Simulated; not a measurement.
## C3H6OSi, SMILES C#CC(O)[SiH3]: a ladder of methods at one geometry, step by step

Program: an electronic-structure code, Python API.

The cells in order, each with its output:

In [1]:
```python
from pathlib import Path

import dft as az
import numpy as np
```

In [2]:
```python
geometry = (
    az.Crystal.molecule()
    .atom("C", [-0.1532, 1.3528, 1.9845])
    .atom("C", [-0.0964, 0.4809, 1.1993])
    .atom("C", [-0.0017, -0.6519, 0.2517])
    .atom("O", [-1.1102, -1.4081, 0.3264])
    .atom("Si", [0.582, -0.1129, -1.4882])
    .atom("H", [-0.2979, 2.2197, 2.6624])
    .atom("H", [0.8462, -1.3166, 0.6394])
    .atom("H", [-1.8833, -0.7745, 0.2217])
    .atom("H", [-0.4574, 0.7775, -2.0488])
    .atom("H", [1.86, 0.6577, -1.3903])
    .atom("H", [0.7773, -1.2815, -2.3376])
)
```

In [3]:
```python
model = geometry.calculation().basis(gaussian="cc-pVDZ")
```

In [4]:
```python
print("functional    E (Ha)        dipole (D)   HOMO (eV)  LUMO (eV)")
for name in ["blyp", "lc_wpbe", "b3lyp", "hf", "pbe"]:
    r = model.functional(name).forces().orbitals().run(runs_dir="runs").report
    lines = Path(r["orbitals_path"]).read_text().splitlines()
    field_of = lambda key: [line.split("=")[1].strip() for line in lines if line.startswith(key)]
    orbitals = [(27.211386 * float(e), s, float(n)) for e, s, n in zip(field_of("Ene="), field_of("Spin="), field_of("Occup="))]
    homo = max(e for e, _, n in orbitals if n > 0.5)
    lumo = min(e for e, _, n in orbitals if n < 0.5)
    dipole = 4.803205 * np.linalg.norm(r["charge_distribution"]["dipole_moment_e_ang"])
    print(f"{name:10s} {r['free_energy_ev'] / 27.211386246:14.6f} {dipole:9.3f} {homo:11.3f} {lumo:10.3f}")
```
```text
functional    E (Ha)        dipole (D)   HOMO (eV)  LUMO (eV)
blyp          -482.455195     0.874      -5.589     -0.280
lc_wpbe       -482.314269     1.032      -9.809      2.895
b3lyp         -482.558932     0.956      -6.882      0.321
hf            -480.798497     1.182     -10.202      3.973
pbe           -482.144111     0.883      -5.740     -0.407
```

Reading the output:
- Total energies depend on the basis set; only differences at equal settings carry meaning.
- The geometry is a force-field or estimated start, not a minimum of this method, and the basis set is short of its limit. A lower total doesn't mark the better method: functionals have no common bound, and MP2 and coupled cluster aren't variational.
- b3lyp holds the VWN-RPA fit, as in Gaussian; the form of ORCA and Turbomole is b3lyp5.
- Levels such as HOMO and LUMO are orbital energies: with these approximate functionals they aren't the ionisation energy and electron affinity, and their gap isn't the fundamental gap.
- For Al to Cl the sets with a tight d function, cc-pV(X+d)Z, are usual.
- Hardware and time: 19 s on 1 thread of Arm Neoverse V2, with other jobs on the host, peak memory 0.27 GiB.

(Lines on the test bed's own set-up are left out of the output.)
